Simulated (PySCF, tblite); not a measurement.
# C₆H₆S: changes of charge, part 2 of 4

tblite 0.8.0 and PySCF 2.14.0. Atoms count from 0.

## Step 10: Relaxing the molecule at PBE0-D3(BJ)/def2-SVP

This step treats C6H6S+ (doublet), labelled `S[C]1C=CC=C[CH+]1` (the label fixes atoms and charge, not where charge and spin sit).

Job settings and geometry (Å):

```
{"job": {"xc": "PBE0", "basis": "def2-SVP", "d3": "d3bj", "grid": 1, "kind": "geom"}, "charge": 1, "multiplicity": 2}
S      2.766734    -0.359027    -0.328756
C      1.065834    -0.152064    -0.131000
C      0.262308    -1.316759    -0.137495
C     -1.099196    -1.205622     0.015153
C     -1.683420     0.054880     0.174999
C     -0.891549     1.210454     0.182525
C      0.471260     1.117399     0.032005
H      3.112202     0.942459    -0.262738
H      0.730672    -2.281026    -0.263560
H     -1.718291    -2.089463     0.009789
H     -2.753549     0.140609     0.292227
H     -1.354381     2.177617     0.306138
H      1.083151     2.007173     0.037002
```

The program printed:

```text
step   0  E = -629.44609482  max force = 0.015838
step   1  E = -629.44747197  max force = 0.002941
step   2  E = -629.44743672  max force = 0.001756
step   3  E = -629.44748815  max force = 0.001602
step   4  E = -629.44749795  max force = 0.001211
step   5  E = -629.44750458  max force = 0.000054
optimisation converged
```

It took 70 s on 1 thread of Arm Neoverse V2, shared host; peak memory 0.58 GiB.

Along the way:

```csv
step,energy from step 0 (eV),largest force component (eV/Å)
0,0.0000,0.8144
1,-0.0375,0.1512
2,-0.0365,0.0903
3,-0.0379,0.0824
4,-0.0382,0.0623
5,-0.0384,0.0028
```

Distances of close pairs at the start and the end, largest changes first:

```csv
bond,before (Å),after (Å),change (Å)
S0–C1,1.725,1.703,-0.022
C1–C6,1.411,1.425,+0.014
C1–C2,1.415,1.429,+0.014
C2–H8,1.079,1.093,+0.014
C4–H10,1.080,1.093,+0.013
C3–H9,1.079,1.092,+0.013
C6–H12,1.080,1.093,+0.013
C5–H11,1.079,1.092,+0.013
```

The end geometry stands in the next job.

```csv
at the end point,value
point group (found at 0.08 Å tolerance),Cs
"rotational constants (GHz, main isotopes)","5.384, 1.639, 1.257"
⟨S²⟩,0.769
```

## Step 11: Harmonic vibrations (C₆H₆S+ (doublet), S[C]1C=CC=C[CH+]1): PBE0-D3(BJ)/def2-SVP

Job settings and geometry (Å):

```
{"job": {"xc": "PBE0", "basis": "def2-SVP", "d3": "d3bj", "grid": 2, "kind": "hessian"}, "charge": 1, "multiplicity": 2}
S      2.738624    -0.378676    -0.391361
C      1.067678    -0.148131    -0.156856
C      0.261365    -1.327692    -0.146864
C     -1.097965    -1.212887     0.037684
C     -1.677018     0.059032     0.213921
C     -0.884589     1.227346     0.204740
C      0.475901     1.136344     0.021941
H      3.122384     0.921515    -0.337862
H      0.726797    -2.307118    -0.285035
H     -1.726376    -2.105652     0.047649
H     -2.756868     0.143995     0.360374
H     -1.353290     2.203817     0.343265
H      1.096768     2.035298     0.013703
```

The program printed:

```text
coarse grid: 11864 points
cycle   1  E = -629.3492476940  dE =  1.328e+00  |g| = 1.955e-01  |ddm| = 3.118e+00
cycle   2  E = -629.3203582867  dE =  2.889e-02  |g| = 2.972e-01  |ddm| = 7.130e-01
cycle   3  E = -629.3740946385  dE = -5.374e-02  |g| = 6.391e-02  |ddm| = 4.167e-01
cycle   4  E = -629.3761555338  dE = -2.061e-03  |g| = 2.867e-02  |ddm| = 9.039e-02
cycle   5  E = -629.3766659405  dE = -5.104e-04  |g| = 6.420e-03  |ddm| = 3.684e-02
cycle   6  E = -629.3767132009  dE = -4.726e-05  |g| = 3.257e-03  |ddm| = 1.264e-02
cycle   7  E = -629.3767337538  dE = -2.055e-05  |g| = 2.550e-03  |ddm| = 9.372e-03
cycle   8  E = -629.3767442185  dE = -1.046e-05  |g| = 9.303e-04  |ddm| = 6.411e-03
cycle   9  E = -629.3767473165  dE = -3.098e-06  |g| = 4.069e-04  |ddm| = 4.504e-03
final grid: 111232 points
cycle  10  E = -629.4475033769  dE = -1.608e-05  |g| = 5.578e-03  |ddm| = 2.567e-02
cycle  11  E = -629.4474714921  dE =  3.188e-05  |g| = 9.114e-03  |ddm| = 1.784e-02
cycle  12  E = -629.4475228532  dE = -5.136e-05  |g| = 6.508e-04  |ddm| = 1.206e-02
cycle  13  E = -629.4475231037  dE = -2.505e-07  |g| = 2.938e-04  |ddm| = 9.547e-04
cycle  14  E = -629.4475231631  dE = -5.932e-08  |g| = 1.516e-04  |ddm| = 4.013e-04
cycle  15  E = -629.4475231848  dE = -2.179e-08  |g| = 1.051e-04  |ddm| = 2.916e-04
cycle  16  E = -629.4475231996  dE = -1.475e-08  |g| = 2.703e-05  |ddm| = 3.085e-04
cycle  17  E = -629.4475232014  dE = -1.781e-09  |g| = 1.317e-05  |ddm| = 1.014e-04
cycle  18  E = -629.4475232017  dE = -3.797e-10  |g| = 9.407e-06  |ddm| = 4.744e-05
cycle  19  E = -629.4475232018  dE = -8.629e-11  |g| = 5.924e-06  |ddm| = 1.685e-05
converged SCF energy = -629.4475232018

mode    cm-1
  1     154.5
  2     282.4
  3     350.9
  4     426.6
  5     432.8
  6     437.9
  7     587.8
  8     647.5
  9     734.3
 10     783.2
 11     825.6
 12     935.0
 13     961.0
 14    1003.8
 15    1017.9
 16    1029.0
 17    1037.9
 18    1123.5
 19    1156.4
 20    1177.4
 21    1210.8
 22    1324.5
 23    1417.8
 24    1477.1
 25    1480.9
 26    1561.8
 27    1657.8
 28    2685.6
 29    3222.8
 30    3225.4
 31    3233.0
 32    3244.3
 33    3248.3
ZPE 263.750  H(298)-E 281.987  G(298)-E 182.972 kJ/mol  S 332.10 J/(mol K)
```

It took 13 min on 1 thread of Arm Neoverse V2, shared host; peak memory 2.1 GiB.

Zero-point energy 263.75 kJ/mol (xTB gave 248.90).

## Step 12: Single point (C6H6S): wB97X-D3(BJ)/ma-def2-TZVP

Geometry: PBE0-D3(BJ)/def2-SVP, that of another charge or spin state.

Settings changed since step 11:

```diff
@@ -1,2 +1,2 @@
-{"job": {"xc": "PBE0", "basis": "def2-SVP", "d3": "d3bj", "grid": 2, "kind": "hessian"}, "charge": 1, "multiplicity": 2}
+{"job": {"kind": "sp", "xc": "wB97X", "basis": "ma-def2-TZVP", "d3": "d3bj", "grid": 2}, "charge": 0, "multiplicity": 1}
 S      2.738624    -0.378676    -0.391361
```

The program printed:

```text
coarse grid: 11864 points
cycle   1  E = -630.6355568754  dE =  1.456e+00  |g| = 3.068e-01  |ddm| = 3.746e+00
cycle   2  E = -630.6598109926  dE = -2.425e-02  |g| = 1.982e-01  |ddm| = 7.926e-01
cycle   3  E = -630.6682283082  dE = -8.417e-03  |g| = 6.531e-02  |ddm| = 3.331e-01
cycle   4  E = -630.6693845796  dE = -1.156e-03  |g| = 2.178e-02  |ddm| = 1.803e-01
cycle   5  E = -630.6695192188  dE = -1.346e-04  |g| = 4.482e-03  |ddm| = 5.265e-02
cycle   6  E = -630.6695265302  dE = -7.311e-06  |g| = 1.692e-03  |ddm| = 2.269e-02
final grid: 111232 points
cycle   7  E = -630.6541588442  dE = -4.487e-05  |g| = 3.595e-03  |ddm| = 1.117e-01
cycle   8  E = -630.6541603310  dE = -1.487e-06  |g| = 2.780e-03  |ddm| = 1.312e-02
cycle   9  E = -630.6541620307  dE = -1.700e-06  |g| = 2.973e-04  |ddm| = 3.879e-03
cycle  10  E = -630.6541620542  dE = -2.353e-08  |g| = 2.162e-04  |ddm| = 1.525e-03
cycle  11  E = -630.6541620668  dE = -1.265e-08  |g| = 3.577e-05  |ddm| = 4.271e-04
cycle  12  E = -630.6541620676  dE = -7.152e-10  |g| = 1.487e-05  |ddm| = 2.102e-04
converged SCF energy = -630.6541620676
```

Wall time 23 s (1 thread of Arm Neoverse V2, shared host); peak memory 1.2 GiB.

## Step 13: Single point (C₆H₆S+ (doublet), S[C]1C=CC=C[CH+]1): wB97X-D3(BJ)/ma-def2-TZVP

Geometry: PBE0-D3(BJ)/def2-SVP.

Settings changed since step 12:

```diff
@@ -1,2 +1,2 @@
-{"job": {"kind": "sp", "xc": "wB97X", "basis": "ma-def2-TZVP", "d3": "d3bj", "grid": 2}, "charge": 0, "multiplicity": 1}
+{"job": {"kind": "sp", "xc": "wB97X", "basis": "ma-def2-TZVP", "d3": "d3bj", "grid": 2}, "charge": 1, "multiplicity": 2}
 S      2.738624    -0.378676    -0.391361
```

The program printed:

```text
final grid: 111232 points
cycle   1  E = -630.3459738099  dE = -2.013e-02  |g| = 1.381e-01  |ddm| = 4.709e-01
cycle   2  E = -630.3489759037  dE = -3.002e-03  |g| = 1.174e-01  |ddm| = 3.330e-01
cycle   3  E = -630.3556575568  dE = -6.682e-03  |g| = 2.126e-02  |ddm| = 1.218e-01
cycle   4  E = -630.3559478404  dE = -2.903e-04  |g| = 6.951e-03  |ddm| = 2.502e-02
cycle   5  E = -630.3560894956  dE = -1.417e-04  |g| = 4.204e-03  |ddm| = 2.280e-02
cycle   6  E = -630.3561375414  dE = -4.805e-05  |g| = 2.604e-03  |ddm| = 9.264e-03
cycle   7  E = -630.3561626213  dE = -2.508e-05  |g| = 1.335e-03  |ddm| = 7.041e-03
cycle   8  E = -630.3561730665  dE = -1.045e-05  |g| = 5.106e-04  |ddm| = 6.730e-03
cycle   9  E = -630.3561742220  dE = -1.156e-06  |g| = 2.806e-04  |ddm| = 2.194e-03
cycle  10  E = -630.3561743820  dE = -1.600e-07  |g| = 1.039e-04  |ddm| = 8.248e-04
cycle  11  E = -630.3561744191  dE = -3.713e-08  |g| = 3.551e-05  |ddm| = 5.723e-04
cycle  12  E = -630.3561744218  dE = -2.719e-09  |g| = 2.419e-05  |ddm| = 9.068e-05
converged SCF energy = -630.3561744218
```

It took 54 s on 1 thread of Arm Neoverse V2, shared host; peak memory 1.5 GiB.

## Step 14: Single point (C6H6S): wB97X-D3(BJ)/ma-def2-TZVP in dichloromethane

Geometry: PBE0-D3(BJ)/def2-SVP.

Job settings and geometry (Å):

```
{"job": {"kind": "sp", "xc": "wB97X", "basis": "ma-def2-TZVP", "d3": "d3bj", "grid": 2, "solvent": "dichloromethane"}, "charge": 0, "multiplicity": 1}
S      2.814851    -0.370816    -0.328683
C      1.073652    -0.153151    -0.128737
C      0.269740    -1.300928    -0.133370
C     -1.108858    -1.189399     0.020654
C     -1.706151     0.060523     0.180544
C     -0.906733     1.202115     0.185219
C      0.474057     1.101620     0.032197
H      3.144763     0.935692    -0.271360
H      0.728106    -2.285096    -0.258675
H     -1.722541    -2.093501     0.014933
H     -2.788250     0.144078     0.300923
H     -1.359841     2.188689     0.309714
H      1.087758     2.005832     0.038388
```

The program printed:

```text
final grid: 111232 points
cycle   1  E = -630.6651342291  dE = -6.126e-04  |g| = 1.528e-02  |ddm| = 4.719e-01
cycle   2  E = -630.6652030331  dE = -6.880e-05  |g| = 9.606e-03  |ddm| = 1.198e-01
cycle   3  E = -630.6652277339  dE = -2.470e-05  |g| = 2.300e-03  |ddm| = 2.396e-02
cycle   4  E = -630.6652306615  dE = -2.928e-06  |g| = 1.189e-03  |ddm| = 2.170e-02
cycle   5  E = -630.6652311816  dE = -5.201e-07  |g| = 2.585e-04  |ddm| = 5.533e-03
cycle   6  E = -630.6652312162  dE = -3.458e-08  |g| = 9.900e-05  |ddm| = 9.243e-04
cycle   7  E = -630.6652312243  dE = -8.159e-09  |g| = 3.884e-05  |ddm| = 5.965e-04
converged SCF energy = -630.6652312243
```

It took 20 s on 1 thread of Arm Neoverse V2, shared host; peak memory 1.5 GiB.

## Step 15: Single point (C₆H₆S+ (doublet), S[C]1C=CC=C[CH+]1): wB97X-D3(BJ)/ma-def2-TZVP in dichloromethane

Geometry: PBE0-D3(BJ)/def2-SVP.

Job settings and geometry (Å):

```
{"job": {"kind": "sp", "xc": "wB97X", "basis": "ma-def2-TZVP", "d3": "d3bj", "grid": 2, "solvent": "dichloromethane"}, "charge": 1, "multiplicity": 2}
S      2.738624    -0.378676    -0.391361
C      1.067678    -0.148131    -0.156856
C      0.261365    -1.327692    -0.146864
C     -1.097965    -1.212887     0.037684
C     -1.677018     0.059032     0.213921
C     -0.884589     1.227346     0.204740
C      0.475901     1.136344     0.021941
H      3.122384     0.921515    -0.337862
H      0.726797    -2.307118    -0.285035
H     -1.726376    -2.105652     0.047649
H     -2.756868     0.143995     0.360374
H     -1.353290     2.203817     0.343265
H      1.096768     2.035298     0.013703
```

The program printed:

```text
final grid: 111232 points
cycle   1  E = -630.4331807122  dE = -5.574e-04  |g| = 1.029e-02  |ddm| = 3.836e-01
cycle   2  E = -630.4332366143  dE = -5.590e-05  |g| = 7.740e-03  |ddm| = 8.493e-02
cycle   3  E = -630.4332719177  dE = -3.530e-05  |g| = 2.132e-03  |ddm| = 1.488e-02
cycle   4  E = -630.4332804510  dE = -8.533e-06  |g| = 1.141e-03  |ddm| = 1.316e-02
cycle   5  E = -630.4332838642  dE = -3.413e-06  |g| = 6.727e-04  |ddm| = 3.591e-03
cycle   6  E = -630.4332867315  dE = -2.867e-06  |g| = 5.246e-04  |ddm| = 3.194e-03
cycle   7  E = -630.4332886275  dE = -1.896e-06  |g| = 1.418e-04  |ddm| = 4.306e-03
cycle   8  E = -630.4332887334  dE = -1.059e-07  |g| = 6.650e-05  |ddm| = 1.022e-03
cycle   9  E = -630.4332887436  dE = -1.013e-08  |g| = 1.877e-05  |ddm| = 4.535e-04
cycle  10  E = -630.4332887446  dE = -1.012e-09  |g| = 9.897e-06  |ddm| = 1.119e-04
converged SCF energy = -630.4332887446
```

Run time: 42 s. Hardware: 1 thread of Arm Neoverse V2, shared host; peak memory 1.6 GiB.

## Step 16: Changes of charge: wB97X-D3(BJ)/ma-def2-TZVP

This step combines the energies above: geometries from PBE0-D3(BJ)/def2-SVP, zero-point and thermal terms from PBE0-D3(BJ)/def2-SVP.

Job settings and geometry (Å):

```
{"job": {"kind": "rx", "dirs": [1], "geom": {"xc": "PBE0", "basis": "def2-SVP", "d3": "d3bj", "grid": 1}, "hess": 1, "level": {"xc": "wB97X", "basis": "ma-def2-TZVP", "d3": "d3bj", "solvents": ["dichloromethane"]}}, "charge": 0, "multiplicity": 1}
S      2.814851    -0.370816    -0.328683
C      1.073652    -0.153151    -0.128737
C      0.269740    -1.300928    -0.133370
C     -1.108858    -1.189399     0.020654
C     -1.706151     0.060523     0.180544
C     -0.906733     1.202115     0.185219
C      0.474057     1.101620     0.032197
H      3.144763     0.935692    -0.271360
H      0.728106    -2.285096    -0.258675
H     -1.722541    -2.093501     0.014933
H     -2.788250     0.144078     0.300923
H     -1.359841     2.188689     0.309714
H      1.087758     2.005832     0.038388
```

Output (the driver's rows laid out field by field):

```text
ionisation and electron attachment, wB97X-D3(BJ)/ma-def2-TZVP // PBE0-D3(BJ)/def2-SVP

row 1
  change                  oxidation
  charge                  1
  multiplicity            2
  vertical_ev             8.3875
  vertical_s2             0.781
  formula                 C6H6S
  smiles                  S[C]1C=CC=C[CH+]1
  kept                    yes
  pieces                  1
  point_group             Cs
  adiabatic_electronic_ev 8.2414
  adiabatic_ev            8.2476
  free_energy_ev          8.2403
  s2                      0.784
  bonds_moved             0 1 1.766 1.703; 1 2 1.401 1.429; 1 6 1.4 1.425; 4 5 1.394 1.412
  spin_on                 0 S 0.438; 4 C 0.331; 2 C 0.161; 6 C 0.139
  charge_moved            0 S 0.385; 4 C 0.137
  vertical_back_ev        8.1087
  relaxation_parent_ev    0.1327
  relaxation_ion_ev       0.1462
  reorganisation_ev       0.2789
  solution                solvent dichloromethane, absolute_potential_v 6.3104, solvation_parent_kj -16.26, solvation_ion_kj -202.46
```

Run time: 24 min. Hardware: 1 thread of Arm Neoverse V2, shared host; peak memory 1.6 GiB.

Energy taken up on oxidation, or given off on reduction (eV; adiabatic with zero-point energy):

```csv
change,product,vertical,adiabatic,free energy,reorganisation,⟨S²⟩
oxidation (multiplicity 2),S[C]1C=CC=C[CH+]1,8.39,8.25,8.24,0.28,0.78
```

On oxidation to multiplicity 2 charge changes most on S0 (+0.39 e), C4 (+0.14 e); the spin sits on S0 (0.44), C4 (0.33), C2 (0.16); the bond S0–C1 goes from 1.766 to 1.703 Å; the absolute potential is 6.31 V in dichloromethane.

## Step 17: Single point (C6H6S): wB97X-D3(BJ)/6-31G*

Geometry: PBE0-D3(BJ)/def2-SVP.

Settings changed since step 16:

```diff
@@ -1,2 +1,2 @@
-{"job": {"kind": "rx", "dirs": [1], "geom": {"xc": "PBE0", "basis": "def2-SVP", "d3": "d3bj", "grid": 1}, "hess": 1, "level": {"xc": "wB97X", "basis": "ma-def2-TZVP", "d3": "d3bj", "solvents": ["dichloromethane"]}}, "charge": 0, "multiplicity": 1}
+{"job": {"kind": "sp", "xc": "wB97X", "basis": "6-31G*", "d3": "d3bj", "grid": 2}, "charge": 0, "multiplicity": 1}
 S      2.814851    -0.370816    -0.328683
```

The program printed:

```text
coarse grid: 11864 points
cycle   1  E = -630.5824009786  dE =  1.475e+00  |g| = 3.016e-01  |ddm| = 3.615e+00
cycle   2  E = -630.6087297872  dE = -2.633e-02  |g| = 1.823e-01  |ddm| = 6.899e-01
cycle   3  E = -630.6162455231  dE = -7.516e-03  |g| = 6.042e-02  |ddm| = 2.457e-01
cycle   4  E = -630.6172707255  dE = -1.025e-03  |g| = 1.936e-02  |ddm| = 9.130e-02
cycle   5  E = -630.6173836407  dE = -1.129e-04  |g| = 3.822e-03  |ddm| = 2.936e-02
cycle   6  E = -630.6173887566  dE = -5.116e-06  |g| = 1.455e-03  |ddm| = 6.765e-03
final grid: 111232 points
cycle   7  E = -630.5387801443  dE = -2.480e-05  |g| = 3.486e-03  |ddm| = 1.765e-02
cycle   8  E = -630.5387821380  dE = -1.994e-06  |g| = 2.668e-03  |ddm| = 6.751e-03
cycle   9  E = -630.5387839883  dE = -1.850e-06  |g| = 2.825e-04  |ddm| = 2.939e-03
cycle  10  E = -630.5387840071  dE = -1.885e-08  |g| = 2.055e-04  |ddm| = 5.570e-04
cycle  11  E = -630.5387840196  dE = -1.247e-08  |g| = 2.273e-05  |ddm| = 2.536e-04
cycle  12  E = -630.5387840199  dE = -3.099e-10  |g| = 8.582e-06  |ddm| = 6.242e-05
converged SCF energy = -630.5387840199
```

It took 4.9 s on 1 thread of Arm Neoverse V2, shared host; peak memory 0.79 GiB.

## Step 18: Single point (C₆H₆S+ (doublet)): wB97X-D3(BJ)/6-31G*

Geometry: PBE0-D3(BJ)/def2-SVP, that of another charge or spin state.

Settings changed since step 17:

```diff
@@ -1,2 +1,2 @@
-{"job": {"kind": "sp", "xc": "wB97X", "basis": "6-31G*", "d3": "d3bj", "grid": 2}, "charge": 0, "multiplicity": 1}
+{"job": {"kind": "sp", "xc": "wB97X", "basis": "6-31G*", "d3": "d3bj", "grid": 2}, "charge": 1, "multiplicity": 2}
 S      2.814851    -0.370816    -0.328683
```

The program printed:

```text
final grid: 111232 points
cycle   1  E = -630.2257064749  dE = -1.978e-02  |g| = 1.156e-01  |ddm| = 4.374e-01
cycle   2  E = -630.2285552882  dE = -2.849e-03  |g| = 9.695e-02  |ddm| = 2.199e-01
cycle   3  E = -630.2335031894  dE = -4.948e-03  |g| = 1.816e-02  |ddm| = 1.024e-01
cycle   4  E = -630.2337572881  dE = -2.541e-04  |g| = 6.090e-03  |ddm| = 2.144e-02
cycle   5  E = -630.2338742829  dE = -1.170e-04  |g| = 3.814e-03  |ddm| = 1.678e-02
cycle   6  E = -630.2339160058  dE = -4.172e-05  |g| = 2.178e-03  |ddm| = 9.480e-03
cycle   7  E = -630.2339423214  dE = -2.632e-05  |g| = 1.042e-03  |ddm| = 1.073e-02
cycle   8  E = -630.2339479631  dE = -5.642e-06  |g| = 4.578e-04  |ddm| = 5.533e-03
cycle   9  E = -630.2339487076  dE = -7.445e-07  |g| = 1.773e-04  |ddm| = 2.102e-03
cycle  10  E = -630.2339487826  dE = -7.497e-08  |g| = 6.373e-05  |ddm| = 5.790e-04
cycle  11  E = -630.2339487949  dE = -1.230e-08  |g| = 2.294e-05  |ddm| = 2.329e-04
cycle  12  E = -630.2339487964  dE = -1.511e-09  |g| = 1.538e-05  |ddm| = 6.070e-05
converged SCF energy = -630.2339487964
```

Run time: 12 s. Hardware: 1 thread of Arm Neoverse V2, shared host; peak memory 0.79 GiB.

## Step 19: Single point (C6H6S): wB97X-D3(BJ)/6-31G*

Geometry: PBE0-D3(BJ)/def2-SVP, that of another charge or spin state.

Job settings and geometry (Å):

```
{"job": {"kind": "sp", "xc": "wB97X", "basis": "6-31G*", "d3": "d3bj", "grid": 2}, "charge": 0, "multiplicity": 1}
S      2.738624    -0.378676    -0.391361
C      1.067678    -0.148131    -0.156856
C      0.261365    -1.327692    -0.146864
C     -1.097965    -1.212887     0.037684
C     -1.677018     0.059032     0.213921
C     -0.884589     1.227346     0.204740
C      0.475901     1.136344     0.021941
H      3.122384     0.921515    -0.337862
H      0.726797    -2.307118    -0.285035
H     -1.726376    -2.105652     0.047649
H     -2.756868     0.143995     0.360374
H     -1.353290     2.203817     0.343265
H      1.096768     2.035298     0.013703
```

The program printed:

```text
coarse grid: 11864 points
cycle   1  E = -630.5767615218  dE =  1.482e+00  |g| = 3.022e-01  |ddm| = 3.618e+00
cycle   2  E = -630.6029982635  dE = -2.624e-02  |g| = 1.851e-01  |ddm| = 6.727e-01
cycle   3  E = -630.6107465033  dE = -7.748e-03  |g| = 6.098e-02  |ddm| = 2.414e-01
cycle   4  E = -630.6117948136  dE = -1.048e-03  |g| = 1.890e-02  |ddm| = 9.122e-02
cycle   5  E = -630.6119030053  dE = -1.082e-04  |g| = 3.643e-03  |ddm| = 2.922e-02
cycle   6  E = -630.6119077744  dE = -4.769e-06  |g| = 1.460e-03  |ddm| = 6.861e-03
final grid: 111232 points
cycle   7  E = -630.5335557530  dE = -2.524e-05  |g| = 3.553e-03  |ddm| = 1.847e-02
cycle   8  E = -630.5335578330  dE = -2.080e-06  |g| = 2.670e-03  |ddm| = 6.937e-03
cycle   9  E = -630.5335596860  dE = -1.853e-06  |g| = 2.550e-04  |ddm| = 2.956e-03
cycle  10  E = -630.5335597010  dE = -1.495e-08  |g| = 1.948e-04  |ddm| = 5.279e-04
cycle  11  E = -630.5335597120  dE = -1.107e-08  |g| = 2.310e-05  |ddm| = 2.380e-04
cycle  12  E = -630.5335597123  dE = -2.656e-10  |g| = 8.923e-06  |ddm| = 5.944e-05
converged SCF energy = -630.5335597123
```

It took 5.4 s on 1 thread of Arm Neoverse V2, shared host; peak memory 0.79 GiB.

## Step 20: Single point (C₆H₆S+ (doublet), S[C]1C=CC=C[CH+]1): wB97X-D3(BJ)/6-31G*

Geometry: PBE0-D3(BJ)/def2-SVP.

Settings changed since step 19:

```diff
@@ -1,2 +1,2 @@
-{"job": {"kind": "sp", "xc": "wB97X", "basis": "6-31G*", "d3": "d3bj", "grid": 2}, "charge": 0, "multiplicity": 1}
+{"job": {"kind": "sp", "xc": "wB97X", "basis": "6-31G*", "d3": "d3bj", "grid": 2}, "charge": 1, "multiplicity": 2}
 S      2.738624    -0.378676    -0.391361
```

The program printed:

```text
final grid: 111232 points
cycle   1  E = -630.2305177573  dE = -1.926e-02  |g| = 1.194e-01  |ddm| = 4.292e-01
cycle   2  E = -630.2335421085  dE = -3.024e-03  |g| = 9.945e-02  |ddm| = 2.160e-01
cycle   3  E = -630.2387017721  dE = -5.160e-03  |g| = 1.693e-02  |ddm| = 1.016e-01
cycle   4  E = -630.2389396643  dE = -2.379e-04  |g| = 6.426e-03  |ddm| = 2.050e-02
cycle   5  E = -630.2390649208  dE = -1.253e-04  |g| = 4.104e-03  |ddm| = 1.711e-02
cycle   6  E = -630.2391123566  dE = -4.744e-05  |g| = 2.160e-03  |ddm| = 1.053e-02
cycle   7  E = -630.2391375297  dE = -2.517e-05  |g| = 9.867e-04  |ddm| = 1.062e-02
cycle   8  E = -630.2391422896  dE = -4.760e-06  |g| = 4.030e-04  |ddm| = 5.049e-03
cycle   9  E = -630.2391429133  dE = -6.237e-07  |g| = 1.814e-04  |ddm| = 1.885e-03
cycle  10  E = -630.2391429886  dE = -7.533e-08  |g| = 6.393e-05  |ddm| = 5.837e-04
cycle  11  E = -630.2391430006  dE = -1.192e-08  |g| = 2.330e-05  |ddm| = 2.330e-04
cycle  12  E = -630.2391430018  dE = -1.231e-09  |g| = 1.391e-05  |ddm| = 5.226e-05
converged SCF energy = -630.2391430018
```

Wall time 11 s (1 thread of Arm Neoverse V2, shared host); peak memory 0.69 GiB.

[end of part 2 of 4]
